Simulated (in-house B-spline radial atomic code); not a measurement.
**Tb⁴⁺: excited configurations**

How much energy does it take to promote electrons of Tb⁴⁺ to other shells? Each configuration is solved by itself and compared with the reference.

The numbers are computed with in-house B-spline radial atomic code version 1 (scalar-relativistic (spin-free one-electron X2C) BHandHLYP, spin-polarised, spherical density, exact exchange averaged over the configuration, Fermi nucleus, basis-set limit), except any that are marked as measured or tabulated.

## (1) Starting point

| Item | Value |
| --- | --- |
| element | terbium (Z = 65) |
| charge | +4 |
| electrons | 61 |
| configuration | [Xe] 4f7 |
| Hamiltonian | scalar-relativistic (X2C) |
| nucleus | Fermi, rms radius 5.060 fm |

Outer shells as boxes (Hund's rule):

[Xe] 4f7
```
[Xe] core
4f [↑ ][↑ ][↑ ][↑ ][↑ ][↑ ][↑ ]
```

Where spins are not typed, each open shell is filled with up spins first.

Settings, as recorded:

```ini
Z = 65
electrons = 61.0
configuration = [Xe] 4f7
hamiltonian = x2c
method = bhandhlyp
spin_polarised = True
nucleus = fermi
rms_radius = 5.06
mass_number = 159
atomic_mass = 158.925353707
speed_of_light = 137.035999084
exact_exchange = averaged over the configuration
```

This reference run was done before. Its total energy is -11705.606309 hartree, and its levels are (the highest eight at most):

| orbital | occupation | energy (eV) | <r> (bohr) |
| --- | --- | --- | --- |
| 4p down | 3 | -347.49 | 0.5710 |
| 4d up | 5 | -217.51 | 0.6187 |
| 4d down | 5 | -205.22 | 0.6206 |
| 5s up | 1 | -100.84 | 1.270 |
| 5s down | 1 | -97.498 | 1.291 |
| 5p up | 3 | -73.227 | 1.441 |
| 5p down | 3 | -70.678 | 1.470 |
| 4f up | 7 | -63.703 | 0.7624 |

## (2) Configuration [Kr] 4d10 4f7 5s2 5p5 6p1

Changes to the settings of step 1:

```diff
@@ -2,3 +2,3 @@
 electrons = 61.0
-configuration = [Xe] 4f7
+configuration = [Kr] 4d10 4f7 5s2 5p5 6p1
 hamiltonian = x2c
```

On the command line:

```
python run_scf.py task.json out
```

One command runs all members of the session, one after another, from task.json.

The program writes no log. Results of the run, from its result record (rounded, main fields):

```text
status: converged
iterations: 11
energy [hartree]: {"total": -11704.0603187, "kinetic": 12806.0532338, "nuclear": -28692.1128782, "coulomb": 4439.77586343, "exact_exchange": -126.834222458, "xc": -130.942315293}
orbitals [hartree, bohr; first row names the columns]:
  - ["name", "occ", "eps", "<r>"]
  - ["1s up", 1.0, -1912.7965, 0.020779]
  - ["1s down", 1.0, -1912.7907, 0.020779]
  - ["2s up", 1.0, -321.23149, 0.090774]
  - ["2s down", 1.0, -321.22472, 0.090771]
  - ["2p up", 3.0, -286.11669, 0.080457]
  - ["2p down", 3.0, -286.10834, 0.080454]
  - ["3s up", 1.0, -74.096936, 0.23874]
  - ["3s down", 1.0, -73.943227, 0.23843]
  - ["3p up", 3.0, -63.115311, 0.23745]
  - ["3p down", 3.0, -62.947983, 0.23705]
  - ["3d up", 5.0, -48.517364, 0.21671]
  - ["3d down", 5.0, -48.35669, 0.21607]
  - ["4s up", 1.0, -17.111072, 0.54027]
  - ["4s down", 1.0, -16.739962, 0.54026]
  - ["4p up", 3.0, -13.4305, 0.57069]
  - ["4p down", 3.0, -13.035546, 0.57132]
  - ["4d up", 5.0, -8.2743826, 0.61857]
  - ["4d down", 5.0, -7.8094519, 0.61983]
  - ["4f up", 7.0, -2.616909, 0.75575]
  - ["5s up", 1.0, -3.9630905, 1.2559]
  - ["5s down", 1.0, -3.7439119, 1.2762]
  - ["5p up", 3.0, -2.9262956, 1.4135]
  - ["5p down", 2.0, -2.7772133, 1.4464]
  - ["6p up", 1.0, -1.108375, 3.175]
sum_r [bohr^k]: {"-1": 453.5444, "1": 33.59974, "2": 39.58623}
energy_minus_base [hartree]: 1.54599078
```

It took 0.69 s on 1 thread, shared host.

energy_minus_base is the energy less that of the reference run.

## (3) Run with [Kr] 4d9 4f7 5s2 5p6 6p1

Changes to the settings of step 2:

```diff
@@ -2,3 +2,3 @@
 electrons = 61.0
-configuration = [Kr] 4d10 4f7 5s2 5p5 6p1
+configuration = [Kr] 4d9 4f7 5s2 5p6 6p1
 hamiltonian = x2c
```

Main fields:

```text
status: converged
iterations: 11
energy [hartree]: {"total": -11699.1533666, "kinetic": 12801.5660986, "nuclear": -28662.715522, "coulomb": 4419.01347698, "exact_exchange": -126.352919788, "xc": -130.664500405}
orbitals [hartree, bohr; first row names the columns]:
  - ["name", "occ", "eps", "<r>"]
  - ["1s up", 1.0, -1913.2631, 0.020779]
  - ["1s down", 1.0, -1913.2613, 0.020779]
  - ["2s up", 1.0, -321.73005, 0.090771]
  - ["2s down", 1.0, -321.69301, 0.090765]
  - ["2p up", 3.0, -286.61497, 0.080455]
  - ["2p down", 3.0, -286.58042, 0.080446]
  - ["3s up", 1.0, -74.52103, 0.2387]
  - ["3s down", 1.0, -74.346215, 0.23834]
  - ["3p up", 3.0, -63.541604, 0.23741]
  - ["3p down", 3.0, -63.351642, 0.23693]
  - ["3d up", 5.0, -48.959653, 0.21662]
  - ["3d down", 5.0, -48.757864, 0.2161]
  - ["4s up", 1.0, -17.482304, 0.53856]
  - ["4s down", 1.0, -17.003015, 0.53872]
  - ["4p up", 3.0, -13.78851, 0.56804]
  - ["4p down", 3.0, -13.272498, 0.56891]
  - ["4d up", 5.0, -8.6129039, 0.61282]
  - ["4d down", 4.0, -8.0725219, 0.61589]
  - ["4f up", 7.0, -2.9043312, 0.72513]
  - ["5s up", 1.0, -4.0556311, 1.2378]
  - ["5s down", 1.0, -3.9155441, 1.2603]
  - ["5p up", 3.0, -2.9916113, 1.3908]
  - ["5p down", 3.0, -2.8846482, 1.4209]
  - ["6p up", 1.0, -1.1208497, 3.1418]
sum_r [bohr^k]: {"-1": 453.0932, "1": 33.93609, "2": 40.1612}
energy_minus_base [hartree]: 6.45294285
```

It took 0.72 s on 1 thread, shared host.

Radial density 4πr²n(r) and radial functions P(r) = rR(r):

| r (bohr) | 4πr²n | 4d down | 6p up |
| --- | --- | --- | --- |
| 0.00229 | 21.30 | 0.0001 | 0.0024 |
| 0.00358 | 36.56 | 0.0003 | 0.0050 |
| 0.00559 | 57.42 | 0.0011 | 0.0102 |
| 0.00873 | 78.81 | 0.0038 | 0.0204 |
| 0.0136 | 88.82 | 0.0120 | 0.0386 |
| 0.0213 | 80.89 | 0.0373 | 0.0675 |
| 0.0333 | 78.82 | 0.1066 | 0.1002 |
| 0.0520 | 107.0 | 0.2678 | 0.1075 |
| 0.0813 | 108.2 | 0.5506 | 0.0380 |
| 0.127 | 86.61 | 0.8051 | -0.1045 |
| 0.198 | 101.2 | 0.5661 | -0.1412 |
| 0.310 | 50.11 | -0.4611 | 0.0906 |
| 0.484 | 51.17 | -1.3740 | 0.2173 |
| 0.756 | 27.87 | -1.1088 | -0.1481 |
| 1.18 | 12.10 | -0.3647 | -0.3561 |
| 1.85 | 3.496 | -0.0417 | 0.1955 |
| 2.88 | 0.6200 | -0.0013 | 0.6885 |
| 4.51 | 0.1319 | 0.0000 | 0.3627 |
| 7.04 | 0.001481 | 0.0000 | 0.0385 |
| 11.0 | 1.960e-07 | 0.0000 | 0.0004 |

Clear maxima of the radial density (full grid of the record): 0.014, 0.065, 0.20, 0.48 bohr.

## (4) Run with [Kr] 4d9 4f7 5s2 5p6 6s1

Changes to the settings of step 3:

```diff
@@ -2,3 +2,3 @@
 electrons = 61.0
-configuration = [Kr] 4d9 4f7 5s2 5p6 6p1
+configuration = [Kr] 4d9 4f7 5s2 5p6 6s1
 hamiltonian = x2c
```

Main fields:

```text
status: converged
iterations: 11
energy [hartree]: {"total": -11699.4087994, "kinetic": 12801.9347487, "nuclear": -28665.7571894, "coulomb": 4421.54458793, "exact_exchange": -126.441073168, "xc": -130.68987349}
orbitals [hartree, bohr; first row names the columns]:
  - ["name", "occ", "eps", "<r>"]
  - ["1s up", 1.0, -1913.2225, 0.020779]
  - ["1s down", 1.0, -1913.2196, 0.020779]
  - ["2s up", 1.0, -321.69018, 0.090771]
  - ["2s down", 1.0, -321.65188, 0.090765]
  - ["2p up", 3.0, -286.57393, 0.080455]
  - ["2p down", 3.0, -286.53958, 0.080446]
  - ["3s up", 1.0, -74.481425, 0.2387]
  - ["3s down", 1.0, -74.305089, 0.23834]
  - ["3p up", 3.0, -63.500397, 0.23741]
  - ["3p down", 3.0, -63.310576, 0.23693]
  - ["3d up", 5.0, -48.918544, 0.21662]
  - ["3d down", 5.0, -48.716777, 0.2161]
  - ["4s up", 1.0, -17.443645, 0.53849]
  - ["4s down", 1.0, -16.961948, 0.53872]
  - ["4p up", 3.0, -13.747309, 0.5681]
  - ["4p down", 3.0, -13.231459, 0.56892]
  - ["4d up", 5.0, -8.5721299, 0.61285]
  - ["4d down", 4.0, -8.0315598, 0.61591]
  - ["4f up", 7.0, -2.8638009, 0.72547]
  - ["5s up", 1.0, -4.0216607, 1.2368]
  - ["5s down", 1.0, -3.8764215, 1.2608]
  - ["5p up", 3.0, -2.9540016, 1.3963]
  - ["5p down", 3.0, -2.8463675, 1.4222]
  - ["6s up", 1.0, -1.3658487, 2.7417]
sum_r [bohr^k]: {"-1": 453.1413, "1": 33.55839, "2": 37.63404}
energy_minus_base [hartree]: 6.19751007
```

Wall time 0.63 s (1 thread, shared host).

## (5) [Kr] 4d10 4f7 5s2 5p5 6d1

Changes to the settings of step 4:

```diff
@@ -2,3 +2,3 @@
 electrons = 61.0
-configuration = [Kr] 4d9 4f7 5s2 5p6 6s1
+configuration = [Kr] 4d10 4f7 5s2 5p5 6d1
 hamiltonian = x2c
```

Main fields:

```text
status: converged
iterations: 10
energy [hartree]: {"total": -11703.7247935, "kinetic": 12805.6777004, "nuclear": -28687.5480522, "coulomb": 4435.88529445, "exact_exchange": -126.828677168, "xc": -130.911058938}
orbitals [hartree, bohr; first row names the columns]:
  - ["name", "occ", "eps", "<r>"]
  - ["1s up", 1.0, -1912.8652, 0.020779]
  - ["1s down", 1.0, -1912.8605, 0.020779]
  - ["2s up", 1.0, -321.29723, 0.090774]
  - ["2s down", 1.0, -321.29019, 0.09077]
  - ["2p up", 3.0, -286.18246, 0.080457]
  - ["2p down", 3.0, -286.17431, 0.080454]
  - ["3s up", 1.0, -74.161439, 0.23874]
  - ["3s down", 1.0, -74.008225, 0.23843]
  - ["3p up", 3.0, -63.179621, 0.23746]
  - ["3p down", 3.0, -63.013036, 0.23705]
  - ["3d up", 5.0, -48.58232, 0.21671]
  - ["3d down", 5.0, -48.421494, 0.21607]
  - ["4s up", 1.0, -17.175111, 0.54027]
  - ["4s down", 1.0, -16.804779, 0.54026]
  - ["4p up", 3.0, -13.494319, 0.57069]
  - ["4p down", 3.0, -13.10036, 0.57132]
  - ["4d up", 5.0, -8.3390564, 0.61846]
  - ["4d down", 5.0, -7.8741239, 0.61981]
  - ["4f up", 7.0, -2.6809055, 0.75528]
  - ["5s up", 1.0, -4.023344, 1.2559]
  - ["5s down", 1.0, -3.80534, 1.2751]
  - ["5p up", 3.0, -2.986094, 1.4109]
  - ["5p down", 2.0, -2.8369359, 1.4445]
  - ["6d up", 1.0, -0.79101723, 4.0719]
sum_r [bohr^k]: {"-1": 453.4742, "1": 34.47981, "2": 46.82582}
energy_minus_base [hartree]: 1.88151599
```

It took 0.63 s on 1 thread, shared host.

## (6) Configuration [Xe] 4f6 6d1

Changes to the settings of step 5:

```diff
@@ -2,3 +2,3 @@
 electrons = 61.0
-configuration = [Kr] 4d10 4f7 5s2 5p5 6d1
+configuration = [Xe] 4f6 6d1
 hamiltonian = x2c
```

Main fields:

```text
status: converged
iterations: 11
energy [hartree]: {"total": -11703.9882052, "kinetic": 12806.4540643, "nuclear": -28673.6902907, "coulomb": 4420.29966198, "exact_exchange": -126.406944133, "xc": -130.644696691}
orbitals [hartree, bohr; first row names the columns]:
  - ["name", "occ", "eps", "<r>"]
  - ["1s up", 1.0, -1913.0869, 0.020779]
  - ["1s down", 1.0, -1913.0869, 0.020779]
  - ["2s up", 1.0, -321.56793, 0.090779]
  - ["2s down", 1.0, -321.56353, 0.090776]
  - ["2p up", 3.0, -286.44614, 0.080463]
  - ["2p down", 3.0, -286.44272, 0.08046]
  - ["3s up", 1.0, -74.47994, 0.23874]
  - ["3s down", 1.0, -74.344746, 0.23847]
  - ["3p up", 3.0, -63.495419, 0.23746]
  - ["3p down", 3.0, -63.349586, 0.23708]
  - ["3d up", 5.0, -48.892586, 0.2167]
  - ["3d down", 5.0, -48.749632, 0.21613]
  - ["4s up", 1.0, -17.439241, 0.53893]
  - ["4s down", 1.0, -17.118797, 0.53896]
  - ["4p up", 3.0, -13.743875, 0.56867]
  - ["4p down", 3.0, -13.404733, 0.56905]
  - ["4d up", 5.0, -8.5610259, 0.61423]
  - ["4d down", 5.0, -8.1577634, 0.61621]
  - ["5s up", 1.0, -4.0929076, 1.2421]
  - ["5s down", 1.0, -3.9835412, 1.2586]
  - ["5p up", 3.0, -3.0346985, 1.3939]
  - ["5p down", 3.0, -2.9499249, 1.4184]
  - ["4f up", 6.0, -2.8947113, 0.73151]
  - ["6d up", 1.0, -0.79710803, 4.0358]
sum_r [bohr^k]: {"-1": 453.2614, "1": 34.77659, "2": 47.26573}
energy_minus_base [hartree]: 1.61810433
```

Wall time 0.66 s (1 thread, shared host).

## (7) [Kr] 4d10 4f8 5s2 5p5

Changes to the settings of step 6:

```diff
@@ -2,3 +2,3 @@
 electrons = 61.0
-configuration = [Xe] 4f6 6d1
+configuration = [Kr] 4d10 4f8 5s2 5p5
 hamiltonian = x2c
```

Main fields:

```text
status: converged
iterations: 10
energy [hartree]: {"total": -11704.8930403, "kinetic": 12806.467328, "nuclear": -28721.7610757, "coulomb": 4468.47627343, "exact_exchange": -126.834219799, "xc": -131.241346207}
orbitals [hartree, bohr; first row names the columns]:
  - ["name", "occ", "eps", "<r>"]
  - ["1s up", 1.0, -1912.3309, 0.020779]
  - ["1s down", 1.0, -1912.3266, 0.020779]
  - ["2s up", 1.0, -320.73458, 0.09077]
  - ["2s down", 1.0, -320.72954, 0.090767]
  - ["2p up", 3.0, -285.62371, 0.080452]
  - ["2p down", 3.0, -285.6175, 0.08045]
  - ["3s up", 1.0, -73.547032, 0.2387]
  - ["3s down", 1.0, -73.423721, 0.23845]
  - ["3p up", 3.0, -62.565276, 0.2374]
  - ["3p down", 3.0, -62.431039, 0.23708]
  - ["3d up", 5.0, -47.97275, 0.21663]
  - ["3d down", 5.0, -47.843793, 0.21611]
  - ["4s up", 1.0, -16.57014, 0.54135]
  - ["4s down", 1.0, -16.266393, 0.54125]
  - ["4p up", 3.0, -12.898032, 0.57242]
  - ["4p down", 3.0, -12.573666, 0.5728]
  - ["4d up", 5.0, -7.7564615, 0.6225]
  - ["4d down", 5.0, -7.3723083, 0.62318]
  - ["4f up", 7.0, -2.1374793, 0.79175]
  - ["4f down", 1.0, -1.9002811, 0.8183]
  - ["5s up", 1.0, -3.6359497, 1.2856]
  - ["5s down", 1.0, -3.4418978, 1.3028]
  - ["5p up", 3.0, -2.6431531, 1.4603]
  - ["5p down", 2.0, -2.5131089, 1.4912]
sum_r [bohr^k]: {"-1": 453.9998, "1": 31.82905, "2": 30.87441}
energy_minus_base [hartree]: 0.713269163
```

Run time: 0.61 s. Hardware: 1 thread, shared host.

## (8) Energies above the reference

| net move | configuration | 2|M_S|+1 | energy above the reference (eV) | largest <r> (bohr) |
| --- | --- | --- | --- | --- |
| 5p → 4f | [Kr] 4d10 4f8 5s2 5p5 | 8 | 19.409 | 1.49 |
| 5p → 6p | [Kr] 4d10 4f7 5s2 5p5 6p1 | 10 | 42.069 | 3.17 |
| 4f → 6d | [Xe] 4f6 6d1 | 8 | 44.031 | 4.04 |
| 5p → 6d | [Kr] 4d10 4f7 5s2 5p5 6d1 | 10 | 51.199 | 4.07 |
| 4d → 6s | [Kr] 4d9 4f7 5s2 5p6 6s1 | 10 | 168.64 | 2.74 |
| 4d → 6p | [Kr] 4d9 4f7 5s2 5p6 6p1 | 10 | 175.59 | 3.14 |

The lowest of them is 5p → 4f at 19.409 eV and the highest 4d → 6p at 175.59 eV. 2 of them lie more than 60 % above minus the reference's highest level (63.703 eV), in the range where a state can decay by emitting an electron. The reference has 2|M_S|+1 = 8; 4 of the configurations differ from it in spin. These are spherical averages at the typed spins, not spectroscopic levels.
